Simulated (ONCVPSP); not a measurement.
# Pseudopotential generation for Os: ONCV, PBE

Task: generate the file, and judge it by its errors in other configurations, its logarithmic derivatives, its ghosts and its cutoff.

The numbers are computed with ONCVPSP 4.0.1 (PBE, scalar-relativistic, spin-unpolarised reference atom).

## 1. The atom and the settings

The settings as typed:

```
element                 : osmium (Os, Z = 76)
type                    : optimised norm-conserving Vanderbilt (ONCV)
frozen core             : [Kr] 4d10 4f14
valence charge          : 16
reference configuration : 5s2 5p6 5d6 6s2
partial waves           : 5s+6s: rc 1.40 bohr, ncon 4, nbas 9, qcut 7 1/bohr, 2 projectors; 5p: rc 1.85 bohr, ncon 4, nbas 8, qcut 9.2 1/bohr, 2 projectors, debl 3.2 Ha; 5d: rc 2.40 bohr, ncon 4, nbas 9, qcut 5.3 1/bohr, 2 projectors, debl 0.4 Ha
local potential         : polynomial inside 1.30 bohr (lpopt 5, dvloc0 -1 Ha)
core correction         : Teter function, fcfact 3.5, rcfact 1.6
```

## 2. Generating the potential

File Os.dat:

```
# ATOM AND REFERENCE CONFIGURATION
# atsym  z   nc   nv     iexc    psfile
  Os 76.00   10    4        4      upf
#
#   n    l    f
    1    0    2.00
    2    0    2.00
    2    1    6.00
    3    0    2.00
    3    1    6.00
    3    2   10.00
    4    0    2.00
    4    1    6.00
    4    2   10.00
    4    3   14.00
    5    0    2.00
    5    1    6.00
    5    2    6.00
    6    0    2.00
#
# PSEUDOPOTENTIAL AND OPTIMIZATION
# lmax
    2
#
#   l,   rc,      ep,       ncon, nbas, qcut
    0    1.40    0.00    4    9    7.00
    1    1.85    0.00    4    8    9.20
    2    2.40    0.00    4    9    5.30
#
# LOCAL POTENTIAL
# lloc, lpopt,  rc(5),   dvloc0
    4    5    1.30   -1.00
#
# VANDERBILT-KLEINMAN-BYLANDER PROJECTORs
# l, nproj, debl
    0    2    2.70
    1    2    3.20
    2    2    0.40
#
# MODEL CORE CHARGE
# icmod, fcfact, rcfact
    3    3.50    1.60
#
# LOG DERIVATIVE ANALYSIS
# epsh1, epsh2, depsh
   -5.00    5.00    0.04
#
# OUTPUT GRID
# rlmax, drl
    6.00    0.01
#
# TEST CONFIGURATIONS
# ncnf
    4
# nvcnf
#   n    l    f
    4
    5    0    2.00
    5    1    6.00
    5    2    6.00
    6    0    1.00
#
    4
    5    0    2.00
    5    1    6.00
    5    2    6.00
    6    0    0.00
#
    4
    5    0    2.00
    5    1    6.00
    5    2    5.00
    6    0    0.00
#
    4
    5    0    2.00
    5    1    6.00
    5    2    7.00
    6    0    1.00
#
```

Started as:

```sh
$ oncvpsp.x < Os.dat > Os.out
```

Output in Os.out (without the consistency checks and plot data):

```text
ONCVPSP  (Optimized Norm-Conservinng Vanderbilt PSeudopotential)
scalar-relativistic version 4.0.1

#   n    l    f        energy (Ha)
    1    0    2.00    -2.7150734E+03
    2    0    2.00    -4.7284937E+02
    2    1    6.00    -4.1167993E+02
    3    0    2.00    -1.1003926E+02
    3    1    6.00    -9.2081844E+01
    3    2   10.00    -7.2038625E+01
    4    0    2.00    -2.3222497E+01
    4    1    6.00    -1.7333919E+01
    4    2   10.00    -1.0027450E+01
    4    3   14.00    -1.9101812E+00
    5    0    2.00    -3.3644808E+00
    5    1    6.00    -1.8683286E+00
    5    2    6.00    -2.2987448E-01
    6    0    2.00    -2.2589415E-01

Reference configufation results
  iterations    27
  all-electron total energy (Ha)   -1.72538533D+04

Begin loop to  construct optimized pseudo wave functions
and semi-local pseudopoentials for all angular momenta

Calculating optimized projector #   1

 for l=   0

    Fraction of norm inside rc  0.882405
    Optimizing pswf for qcut=   6.99 a_B^-1,  ecut=  24.45 Ha
    Residual kinetic energy error=  4.45D-04 Ha

    Energy error per electron        Cutoff
         Ha          eV             Ha
         0.01000     0.27211       17.94
         0.00100     0.02721       22.76
         0.00010     0.00272       77.59
         0.00001     0.00027      125.99

Calculating optimized projector #   2

 for l=   0

    Fraction of norm inside rc  0.043860
    Optimizing pswf for qcut=   6.99 a_B^-1,  ecut=  24.45 Ha
    Residual kinetic energy error=  1.77D-04 Ha

    Energy error per electron        Cutoff
         Ha          eV             Ha
         0.01000     0.27211       14.91
         0.00100     0.02721       20.85
         0.00010     0.00272       27.19
         0.00001     0.00027       78.22

   Wellstate for l =  1  n =  7
     eigenvalue =   1.3317
     asymptotic potential =   1.8317
     half-point radius =  3.9698

Calculating optimized projector #   1

 for l=   1

    Fraction of norm inside rc  0.939215
    Optimizing pswf for qcut=   9.21 a_B^-1,  ecut=  42.37 Ha
    Residual kinetic energy error=  1.44D-08 Ha

    Energy error per electron        Cutoff
         Ha          eV             Ha
         0.01000     0.27211        9.80
         0.00100     0.02721       18.75
         0.00010     0.00272       26.03
         0.00001     0.00027       30.95

Calculating optimized projector #   2

 for l=   1

    Fraction of norm inside rc  0.109388
    Optimizing pswf for qcut=   9.21 a_B^-1,  ecut=  42.37 Ha
    Residual kinetic energy error=  2.85D-08 Ha

    Energy error per electron        Cutoff
         Ha          eV             Ha
         0.01000     0.27211        9.18
         0.00100     0.02721       20.68
         0.00010     0.00272       28.39
         0.00001     0.00027       33.30

   Wellstate for l =  2  n =  6
     eigenvalue =   0.1701
     asymptotic potential =   0.6701
     half-point radius =  9.5977

Calculating optimized projector #   1

 for l=   2

    Fraction of norm inside rc  0.804802
    Optimizing pswf for qcut=   5.30 a_B^-1,  ecut=  14.06 Ha
    Residual kinetic energy error=  8.61D-05 Ha

    Energy error per electron        Cutoff
         Ha          eV             Ha
         0.01000     0.27211        9.74
         0.00100     0.02721       11.92
         0.00010     0.00272       14.44
         0.00001     0.00027       47.65

Calculating optimized projector #   2

 for l=   2

    Fraction of norm inside rc  0.056752
    Optimizing pswf for qcut=   5.30 a_B^-1,  ecut=  14.06 Ha
    Residual kinetic energy error=  1.67D-05 Ha

    Energy error per electron        Cutoff
         Ha          eV             Ha
         0.01000     0.27211        7.37
         0.00100     0.02721       10.41
         0.00010     0.00272       12.60
         0.00001     0.00027       14.78

Construct Vanderbilt / Kleinmman-Bylander projectors

B matrix Hermiticity error, ll=   0
   1   2    4.9242E-04

  Orthonormal projector coefficients  1.3768E+01  2.2800E+00

B matrix Hermiticity error, ll=   1
   1   2   -4.4948E-04

  Orthonormal projector coefficients  8.3054E+00  1.5290E+00

B matrix Hermiticity error, ll=   2
   1   2    2.2446E-05

  Orthonormal projector coefficients  5.1315E+00 -1.0849E+00

Model core correction analysis
  based on d2Exc/dn_idn_j

d2excae - all-electron derivatives

   -2.942453D-02   -2.551089D-02   -1.189191D-02   -1.608803D-03
   -2.551092D-02   -2.531714D-02   -1.535419D-02   -2.429024D-03
   -1.189194D-02   -1.535422D-02   -1.778381D-02   -1.114604D-02
   -1.608733D-03   -2.428772D-03   -1.114473D-02   -2.362596D-02

d2excps - pseudofunction derivatives with no core correction

   -4.631184D-02   -3.639330D-02   -1.329690D-02   -3.004876D-03
   -3.639463D-02   -3.209119D-02   -1.628703D-02   -3.332702D-03
   -1.329728D-02   -1.628708D-02   -1.922276D-02   -1.138134D-02
   -3.004999D-03   -3.332506D-03   -1.138006D-02   -2.375933D-02

rms 2nd derivative error    6.027910E-03

rmatch, rhocmatch    0.8842   12.7497

Teter function model core charge with specified parameters

d2excps - pseudofunction derivatives with core correction

   -2.698627D-02   -2.299768D-02   -1.005406D-02   -1.749432D-03
   -2.299774D-02   -2.188167D-02   -1.328122D-02   -2.607105D-03
   -1.005402D-02   -1.328114D-02   -1.770568D-02   -1.123420D-02
   -1.749372D-03   -2.606882D-03   -1.123291D-02   -2.355433D-02

rms 2nd derivative error    1.693004E-03

Pseudoatom total energy  -92.071535

Diagnostic tests using Vanderbilt-Kleinman-Bylander pseudopotentials
  1 or more projectors used as specified by nproj input data

   l    rcore       rmatch      e in        delta e   norm test  slope test

   0   1.4015702   1.4441250  -3.3644808  -0.0000035   1.0002341   1.0002383
   0   1.4015702   1.4441250  -0.2258941   0.0000093   1.0000806   1.0000698

   1   1.8566069   1.9129775  -1.8683286   0.0000010   1.0001724   1.0001722
   1   1.8566069   1.9129775   1.3316714   0.0000365   1.0002358   1.0002358

   2   2.4012265   2.4741330  -0.2298745  -0.0000015   1.0000830   1.0000869
   2   2.4012265   2.4741330   0.1701255  -0.0000006   1.0001607   1.0001607

 Testing for bound ghosts
   n   l    E NL Schr. Eq   E Basis Diag.   E Cutoff

   1   0       -3.364484       -3.364482    178.21
   2   0       -0.225885       -0.108187    178.21

   2   1       -1.868328       -1.868327     88.37

   3   2       -0.229876       -0.229626     76.97

 Testing for highly-localized positive-energy ghosts
       l    <radius>/rc     E Basis Diag.   E Cutoff

       0        0.585482        7.831227    178.21  WARNING - GHOST(+)

Test configuration 0

   n   l     f        eae           eps        diff
   1   0  2.0000-2715.07338289
   2   0  2.0000 -472.84936549
   2   1  6.0000 -411.67992553
   3   0  2.0000 -110.03926245
   3   1  6.0000  -92.08184394
   3   2 10.0000  -72.03862519
   4   0  2.0000  -23.22249729
   4   1  6.0000  -17.33391857
   4   2 10.0000  -10.02745036
   4   3 14.0000   -1.91018119
   5   0  2.0000   -3.36448080   -3.36448425   -3.45D-06
   5   1  6.0000   -1.86832863   -1.86832765    9.76D-07
   5   2  6.0000   -0.22987448   -0.22987598   -1.50D-06
   6   0  2.0000   -0.22589415   -0.22588480    9.34D-06

    Total energies and differences
      AE_ref= -1.72538533D+04  AE_tst= -1.72538533D+04  dif=  0.00D+00
      PS_ref= -9.20715350D+01  PS_tst= -9.20715350D+01  dif=  9.95D-14
      PSP excitation error= -9.95D-14

Test configuration 1

   n   l     f        eae           eps        diff
   1   0  2.0000-2715.37036965
   2   0  2.0000 -473.14411200
   2   1  6.0000 -411.97472877
   3   0  2.0000 -110.33436812
   3   1  6.0000  -92.37695357
   3   2 10.0000  -72.33356469
   4   0  2.0000  -23.51781572
   4   1  6.0000  -17.62919982
   4   2 10.0000  -10.32261326
   4   3 14.0000   -2.20533468
   5   0  2.0000   -3.66027807   -3.66184700   -1.57D-03
   5   1  6.0000   -2.16520566   -2.16594451   -7.39D-04
   5   2  6.0000   -0.51959560   -0.51980690   -2.11D-04
   6   0  1.0000   -0.48294298   -0.48305118   -1.08D-04

    Total energies and differences
      AE_ref= -1.72538533D+04  AE_tst= -1.72535014D+04  dif=  3.52D-01
      PS_ref= -9.20715350D+01  PS_tst= -9.17194190D+01  dif=  3.52D-01
      PSP excitation error= -1.58D-04

Test configuration 2

   n   l     f        eae           eps        diff
   1   0  2.0000-2715.70820885
   2   0  2.0000 -473.47894437
   2   1  6.0000 -412.30964734
   3   0  2.0000 -110.66934890
   3   1  6.0000  -92.71194032
   3   2 10.0000  -72.66837248
   4   0  2.0000  -23.85293710
   4   1  6.0000  -17.96426499
   4   2 10.0000  -10.65750964
   4   3 14.0000   -2.54008427
   5   0  2.0000   -3.99490762   -3.99896556   -4.06D-03
   5   1  6.0000   -2.50006319   -2.50221143   -2.15D-03
   5   2  6.0000   -0.84242710   -0.84313679   -7.10D-04

    Total energies and differences
      AE_ref= -1.72538533D+04  AE_tst= -1.72528797D+04  dif=  9.74D-01
      PS_ref= -9.20715350D+01  PS_tst= -9.10972818D+01  dif=  9.74D-01
      PSP excitation error= -6.87D-04

Test configuration 3

   n   l     f        eae           eps        diff
   1   0  2.0000-2716.21560750
   2   0  2.0000 -473.98818263
   2   1  6.0000 -412.81890238
   3   0  2.0000 -111.17600786
   3   1  6.0000  -93.21860051
   3   2 10.0000  -73.17551167
   4   0  2.0000  -24.35850478
   4   1  6.0000  -18.46982775
   4   2 10.0000  -11.16310435
   4   3 14.0000   -3.04472012
   5   0  2.0000   -4.49186805   -4.49471103   -2.84D-03
   5   1  6.0000   -2.98701657   -2.98894283   -1.93D-03
   5   2  5.0000   -1.28566109   -1.28527401    3.87D-04

    Total energies and differences
      AE_ref= -1.72538533D+04  AE_tst= -1.72518196D+04  dif=  2.03D+00
      PS_ref= -9.20715350D+01  PS_tst= -9.00367247D+01  dif=  2.03D+00
      PSP excitation error= -1.14D-03

Test configuration 4

   n   l     f        eae           eps        diff
   1   0  2.0000-2714.98659303
   2   0  2.0000 -472.75862837
   2   1  6.0000 -411.58929631
   3   0  2.0000 -109.94949459
   3   1  6.0000  -91.99208352
   3   2 10.0000  -71.94851008
   4   0  2.0000  -23.13307798
   4   1  6.0000  -17.24441685
   4   2 10.0000   -9.93772352
   4   3 14.0000   -1.82062398
   5   0  2.0000   -3.27764350   -3.28010205   -2.46D-03
   5   1  6.0000   -1.78720584   -1.78813621   -9.30D-04
   5   2  7.0000   -0.17288685   -0.17318845   -3.02D-04
   6   0  1.0000   -0.19957537   -0.19937987    1.95D-04

    Total energies and differences
      AE_ref= -1.72538533D+04  AE_tst= -1.72538417D+04  dif=  1.17D-02
      PS_ref= -9.20715350D+01  PS_tst= -9.20600102D+01  dif=  1.15D-02
      PSP excitation error=  1.33D-04
```

Run time: 4.4 s. Hardware: 1 thread of Intel Xeon 6975P-C, shared host.

All-electron and pseudo partial waves u(r) = r·R(r), from the program's wave files:

```csv
r (bohr),5d AE,5d PS,5p AE,5p PS
0.120,0.2406,0.0024,0.3409,0.0339
0.240,-0.1364,0.0183,-0.1287,0.1313
0.360,-0.3677,0.0583,-0.5710,0.2802
0.480,-0.2582,0.1271,-0.2907,0.4611
0.600,-0.0030,0.2237,0.2289,0.6489
0.720,0.2602,0.3412,0.6704,0.8171
0.840,0.4755,0.4680,0.9451,0.9431
0.960,0.6304,0.5904,1.0664,1.0129
1.080,0.7295,0.6952,1.0759,1.0231
1.200,0.7835,0.7727,1.0158,0.9810
1.320,0.8037,0.8185,0.9185,0.9010
1.440,0.8000,0.8331,0.8062,0.7995
1.560,0.7799,0.8204,0.6929,0.6911
1.680,0.7494,0.7869,0.5863,0.5860
1.800,0.7127,0.7403,0.4905,0.4904
1.920,0.6726,0.6883,0.4067,0.4066
2.040,0.6312,0.6376,0.3349,0.3348
2.160,0.5898,0.5913,0.2743,0.2743
2.280,0.5494,0.5495,0.2237,0.2237
2.400,0.5105,0.5105,0.1818,0.1818
2.520,0.4734,0.4734,0.1473,0.1473
2.640,0.4383,0.4383,0.1191,0.1191
2.760,0.4053,0.4052,0.0961,0.0961
2.880,0.3743,0.3743,0.0774,0.0773
3.000,0.3454,0.3454,0.0622,0.0622
3.120,0.3185,0.3185,0.0499,0.0499
```

Densities times 4π (e/bohr³); a dash where the program caps the true core:

```csv
r (bohr),pseudo valence,true core,model core
0.120,2.378,–,43.62
0.360,6.773,–,36.32
0.600,11.89,–,25.01
0.840,12.96,18.01,14.04
1.080,9.805,3.057,6.246
1.320,5.838,0.6345,2.1
1.560,3.15,0.15,0.4841
1.800,1.677,0.03842,0.05973
2.040,0.937,0.01043,0.001121
2.280,0.5713,0.002957,0.000804
2.520,0.3688,0.0008677,0.0005314
2.760,0.2445,0.0002622,1.754e-05
3.000,0.1644,8.111e-05,3.359e-05
```

## 3. The configuration tests of the same run

Excitation and ionisation energies from 5s2 5p6 5d6 6s2, with the error of the potential.

```tsv
valence configuration	charge	ΔE all-electron (eV)	error AE − PS (meV)
5s2 5p6 5d6 6s1	+1	9.577	-4.3
5s2 5p6 5d6 6s0	+2	26.492	-19
5s2 5p6 5d5 6s0	+3	55.339	-31
5s2 5p6 5d7 6s1	0	0.317	+3.6
```

## 4. Logarithmic derivatives

Taken from the files of the generation run. The phase is arctan(r·R′/R) of the radial function R, unwrapped, with energies in Ha. A pole is an energy at which the radial function vanishes at the test radius. The pseudo phase is shifted by a multiple of π to meet the all-electron one at the reference energy. Levels narrower than the energy grid can be missing from the poles. The last column is the largest difference on the grid between −0.5 and +0.5 Ha.

```tsv
channel	radius (bohr)	reference (Ha)	poles AE	poles PS	window around the reference with phases within 0.05 rad (Ha)	largest difference near zero (rad)
s	1.42	-0.23	-2.16	-2.16	the whole range	0.000
p	1.88	-1.87	-1.50	-1.50	the whole range	0.000
d	2.43	-0.23	0.10, 3.92	0.10, 4.11	the whole range	0.000
```

Phases (rad) along the scan:

```csv
E (Ha),s AE,s PS,d AE,d PS
-4.96,0.603,0.603,1.419,1.419
-4.48,-0.061,-0.062,1.409,1.410
-4.00,-0.838,-0.838,1.398,1.398
-3.52,-1.224,-1.224,1.384,1.384
-3.04,-1.407,-1.407,1.366,1.366
-2.56,-1.511,-1.511,1.341,1.341
-2.08,-1.582,-1.582,1.306,1.306
-1.60,-1.636,-1.636,1.247,1.248
-1.12,-1.682,-1.682,1.123,1.123
-0.64,-1.726,-1.726,0.580,0.580
-0.16,-1.770,-1.770,-1.319,-1.319
0.32,-1.819,-1.819,-1.690,-1.690
0.80,-1.877,-1.877,-1.931,-1.931
1.28,-1.951,-1.951,-2.550,-2.542
1.76,-2.053,-2.054,-3.973,-3.955
2.24,-2.206,-2.210,-4.414,-4.403
2.72,-2.454,-2.465,-4.560,-4.551
3.20,-2.860,-2.887,-4.637,-4.627
3.68,-3.388,-3.432,-4.690,-4.677
4.16,-3.823,-3.868,-4.734,-4.717
4.64,-4.092,-4.132,-4.779,-4.753
```

## 5. Plane-wave cutoff and ghosts

Read off the output, the cutoffs (Ha) at which the residual kinetic energy of the hardest occupied pseudo-wave falls to 1 and 0.1 mHa per electron: 23 Ha and 78 Ha.

The program's own ghost test: no bound ghost flagged; GHOST(+) flagged for s at 213.1 eV.

Cutoff (Ha) at which the first wave of each channel reaches a given error (Ha per electron):

```csv
error,s,p,d
1.0e-02,17.9,9.8,9.7
3.2e-03,20.3,11.6,10.9
1.0e-03,22.8,18.8,11.9
3.2e-04,28.7,23.0,13.0
1.0e-04,77.6,26.0,14.4
3.2e-05,115.6,28.8,24.7
1.0e-05,126.0,30.9,47.7
```

## 6. Summary of results

```
                                                quantity                         value
  cutoffs for 1 and 0.1 mHa per electron, occupied waves               23 Ha and 78 Ha
                                            bound ghosts                    none found
                                          GHOST(+) flags                   s at 213 eV
                            largest test error (AE − PS)  -31 meV, for 5s2 5p6 5d5 6s0
largest phase difference near zero energy, channels read                     0.000 rad
 rms error of d²Exc/dn², without and with the model core             6.03 and 1.69 mHa
```

What this shows: By total energies transferability is fair: the largest error is 31 meV on 55.3 eV, for 5s2 5p6 5d5 6s0. That test lies far up in energy; among those under 40 eV, nearer to bonding, the largest error is 19 meV. It counts as of middling hardness, with 23 Ha needed at the looser tolerance. The tighter tolerance needs 78 Ha, and converged work needs a cutoff nearer that. It is free of bound ghosts as far as tested. Near zero energy the phases of the channels with partial waves agree within 0.001 rad. The program also flags highly localised states, GHOST(+) (s). These are tests on the free atom; a crystal test is still owed.
